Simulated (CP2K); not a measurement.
# InCNF2 (SMILES N#[C][In]([F])[F]): PBE/DZVP-MOLOPT-SR-GTH (core potential)

Aim: the energy change on altering one bond length of InCNF2 at PBE/DZVP-MOLOPT-SR-GTH (core potential), from 2 runs. 

Program for the calculation: CP2K 2026.2.

### Step 1. The system as given

The species is InCNF2 (5 atoms), meant as a singlet with charge 0. SMILES: `N#[C][In]([F])[F]`. The shape is that of a PBE0-D4/def2-TZVP optimisation.

Bond lengths: N1–C2 1.152 Å, C2–In3 2.072 Å, In3–F4 1.919 Å, In3–F5 1.919 Å. Angles: N1–C2–In3 180.0°, C2–In3–F4 123.5°, C2–In3–F5 123.5°, F4–In3–F5 112.9°.

### Step 2. The energy at PBE/DZVP-MOLOPT-SR-GTH (core potential)

Input file job.inp:

```
&GLOBAL
  PROJECT job
  RUN_TYPE ENERGY
  PRINT_LEVEL MEDIUM
&END GLOBAL

&FORCE_EVAL
  METHOD QUICKSTEP
  &DFT
    BASIS_SET_FILE_NAME BASIS_MOLOPT
    POTENTIAL_FILE_NAME GTH_POTENTIALS
    &QS
      METHOD GPW
      EPS_DEFAULT 1.0E-10
    &END QS
    ! real-space grids
    &MGRID
      CUTOFF 400
      REL_CUTOFF 50
      NGRIDS 4
    &END MGRID
    ! cluster boundary conditions
    &POISSON
      PERIODIC NONE
      POISSON_SOLVER WAVELET
    &END POISSON
    ! SCF settings
    &SCF
      SCF_GUESS ATOMIC
      EPS_SCF 1.0E-06
      MAX_SCF 150
      ADDED_MOS 10
      &DIAGONALIZATION
        ALGORITHM STANDARD
      &END DIAGONALIZATION
      &MIXING
        METHOD BROYDEN_MIXING
        ALPHA 0.3
        NBUFFER 8
      &END MIXING
    &END SCF
    ! functional
    &XC
      &XC_FUNCTIONAL PBE
      &END XC_FUNCTIONAL
    &END XC
    &PRINT
      &MOMENTS
        PERIODIC F
        REFERENCE COM
        MAX_MOMENT 1
      &END MOMENTS
      &MO ON
        ENERGIES T
        OCCUPATION_NUMBERS T
        NDIGITS 6
        &EACH
          QS_SCF 0
        &END EACH
        ADD_LAST NUMERIC
      &END MO
      &HIRSHFELD OFF
      &END HIRSHFELD
    &END PRINT
  &END DFT
  ! structure
  &SUBSYS
    ! vacuum box
    &CELL
      ABC 13.8 13.8 13.8
      PERIODIC NONE
    &END CELL
    &COORD
      N      1.298000    -1.592200     1.589600
      C      0.724900    -0.890300     0.878600
      In    -0.306000     0.372300    -0.400300
      F     -1.872100    -0.154800    -1.375500
      F      0.205100     2.191400    -0.733700
    &END COORD
    &TOPOLOGY
      &CENTER_COORDINATES
      &END CENTER_COORDINATES
    &END TOPOLOGY
    &KIND N
      BASIS_SET DZVP-MOLOPT-SR-GTH-q5
      POTENTIAL GTH-PBE-q5
    &END KIND
    &KIND C
      BASIS_SET DZVP-MOLOPT-SR-GTH-q4
      POTENTIAL GTH-PBE-q4
    &END KIND
    &KIND In
      BASIS_SET DZVP-MOLOPT-SR-GTH-q13
      POTENTIAL GTH-PBE-q13
    &END KIND
    &KIND F
      BASIS_SET DZVP-MOLOPT-SR-GTH-q7
      POTENTIAL GTH-PBE-q7
    &END KIND
  &END SUBSYS
&END FORCE_EVAL
```

Command:

```console
$ OMP_NUM_THREADS=1 cp2k.psmp job.inp > job.out
```

The log of the run:

```text
CP2K| version string:                                       CP2K version 2026.2
[...]
 GLOBAL| Method name                                                        CP2K
[...]
 GLOBAL| Run type                                                         ENERGY
[...]
 DFT| Spin restricted Kohn-Sham (RKS) calculation                            RKS
 DFT| Multiplicity                                                             1
[...]
 DFT| Charge                                                                   0
[...]
 FUNCTIONAL| PBE:
 QS| Method:                                                                 GPW
[...]
 QS| Density cutoff [a.u.]:                                                200.0
[...]
 QS| Relative density cutoff [a.u.]:                                        25.0
[...]
                             - Atoms:                                          5
[...]
                             - Spherical basis functions:                     77
[...]
 Number of electrons:                                                         36
[...]
     1 NoMix/Diag. 0.30E+00    6.1     1.53178141      -120.0037123607 -1.20E+02
[...]
    21 Broy./Diag. 0.30E+00    6.4     0.00000047      -120.3925897456 -9.46E-07
  *** SCF run converged in    21 steps ***
[...]
  Overlap energy of the core charge distribution:               0.00000766290320
  Self energy of the core charge distribution:               -256.76147298441629
  Core Hamiltonian energy:                                     75.70767736878280
  Hartree energy:                                              81.58073360008859
  Exchange-correlation energy:                                -20.91953539294521
  Total energy:                                              -120.39258974558687
[...]
                     Mulliken Population Analysis
 #  Atom  Element  Kind  Atomic population                           Net charge
       1     N        1          5.288223                             -0.288223
       2     C        2          3.769883                              0.230117
       3     In       3         12.138938                              0.861062
       4     F        4          7.401463                             -0.401463
       5     F        4          7.401493                             -0.401493
 # Total charge                             36.000000                 -0.000000
[...]
  Dipole moment [Debye]
    X= -0.1602141E+00 Y=  0.1966966E+00 Z= -0.2000018E+00  Total=      0.3230462
 ENERGY| Total FORCE_EVAL ( QS ) energy [hartree]           -120.392589745586875
[...]
```

It took 2.2 min on 1 thread of Arm Neoverse V1, shared host; peak memory 3.7 GiB.

### Step 3. The distorted shape

Input file mol.inp:

```
&global
 project mol
 run_type ENERGY
 print_level MEDIUM
&end
&force_eval
 method Quickstep
 &dft
  basis_set_file_name BASIS_MOLOPT
  potential_file_name GTH_POTENTIALS
  charge 0
  multiplicity 1
  &qs
   method GPW
   eps_default 1.0E-10
  &end
  ! real-space grids
  &mgrid
   cutoff 400
   rel_cutoff 50
   ngrids 4
  &end
  ! no periodic images
  &poisson
   periodic NONE
   poisson_solver WAVELET
  &end
  &scf
   scf_guess ATOMIC
   eps_scf 1.0E-06
   max_scf 40
   &ot ON
    minimizer DIIS
    preconditioner FULL_ALL
   &end
   &outer_scf
    eps_scf 1.0E-06
    max_scf 5
   &end
  &end
  &xc
   &xc_functional PBE
   &end
  &end
  ! extra output
  &print
   &moments
    periodic F
    reference COM
    max_moment 1
   &end
   &mo_cubes
    nlumo 3
    nhomo -1
    write_cube F
   &end
   &hirshfeld OFF
   &end
  &end
 &end
 ! atoms, cell and kinds
 &subsys
  ! box in angstrom
  &cell
   abc [angstrom] 14 14 14
   periodic NONE
  &end
  &coord
   N      1.469914    -1.802751     1.802881
   C      0.724900    -0.890300     0.878600
   In    -0.306000     0.372300    -0.400300
   F     -1.872100    -0.154800    -1.375500
   F      0.205100     2.191400    -0.733700
  &end
  &topology
   &center_coordinates
   &end
  &end
  &kind N
   basis_set DZVP-MOLOPT-SR-GTH-q5
   potential GTH-PBE-q5
  &end
  &kind C
   basis_set DZVP-MOLOPT-SR-GTH-q4
   potential GTH-PBE-q4
  &end
  &kind In
   basis_set DZVP-MOLOPT-SR-GTH-q13
   potential GTH-PBE-q13
  &end
  &kind F
   basis_set DZVP-MOLOPT-SR-GTH-q7
   potential GTH-PBE-q7
  &end
 &end
&end
```

Command:

```console
$ OMP_NUM_THREADS=1 cp2k.psmp -i mol.inp > mol.out 2>&1
```

The log of the run:

```text
CP2K| version string:                                       CP2K version 2026.2
[...]
 GLOBAL| Method name                                                        CP2K
[...]
 GLOBAL| Run type                                                         ENERGY
[...]
 DFT| Spin restricted Kohn-Sham (RKS) calculation                            RKS
 DFT| Multiplicity                                                             1
[...]
 DFT| Charge                                                                   0
[...]
 FUNCTIONAL| PBE:
 QS| Method:                                                                 GPW
[...]
 QS| Density cutoff [a.u.]:                                                200.0
[...]
 QS| Relative density cutoff [a.u.]:                                        25.0
[...]
                             - Atoms:                                          5
[...]
                             - Spherical basis functions:                     77
[...]
 Number of electrons:                                                         36
[...]
     1 OT DIIS     0.15E+00    6.2     0.33797927      -116.7034363168 -1.17E+02
[...]
    15 OT DIIS     0.15E+00    5.4     0.00000054      -120.2800626929 -3.71E-11
  *** SCF run converged in    15 steps ***
[...]
  Overlap energy of the core charge distribution:               0.00000001896495
  Self energy of the core charge distribution:               -256.76147298441629
  Core Hamiltonian energy:                                     74.88026864429216
  Hartree energy:                                              82.27116631111619
  Exchange-correlation energy:                                -20.67002468284008
  Total energy:                                              -120.28006269288306
[...]
                     Mulliken Population Analysis
 #  Atom  Element  Kind  Atomic population                           Net charge
       1     N        1          5.165214                             -0.165214
       2     C        2          3.863748                              0.136252
       3     In       3         12.175296                              0.824704
       4     F        4          7.397901                             -0.397901
       5     F        4          7.397840                             -0.397840
 # Total charge                             36.000000                  0.000000
[...]
  Dipole moment [Debye]
    X= -0.9482121E-01 Y=  0.1164599E+00 Z= -0.1186508E+00  Total=      0.1913948
[...]
 HOMO - LUMO gap [eV] :    3.594965
 ENERGY| Total FORCE_EVAL ( QS ) energy [hartree]           -120.280062692883064
[...]
```

Run time: 5 min. Hardware: 1 thread of Arm Neoverse V1, shared host; peak memory 1.9 GiB.

### Step 4. Results

At PBE/DZVP-MOLOPT-SR-GTH (core potential):

```
                                                         quantity          value
                                        first shape: total energy  -120.39259 Eh
                                       first shape: dipole moment         0.32 D
                                         first shape: HOMO energy       -9.05 eV
                                         first shape: LUMO energy       -3.85 eV
                                       first shape: HOMO–LUMO gap        5.20 eV
                                    distorted shape: total energy  -120.28006 Eh
                                   distorted shape: dipole moment         0.19 D
                                     distorted shape: HOMO energy       -8.11 eV
                                     distorted shape: LUMO energy       -4.51 eV
                                   distorted shape: HOMO–LUMO gap        3.59 eV
energy change with the N1–C2 bond stretched from 1.152 to 1.497 Å       3.062 eV
```

What this shows: With the N1–C2 bond stretched from 1.152 to 1.497 Å the energy rises by 3.06 eV (71 kcal/mol). The first shape isn't relaxed at this level, so the change isn't measured from a minimum.
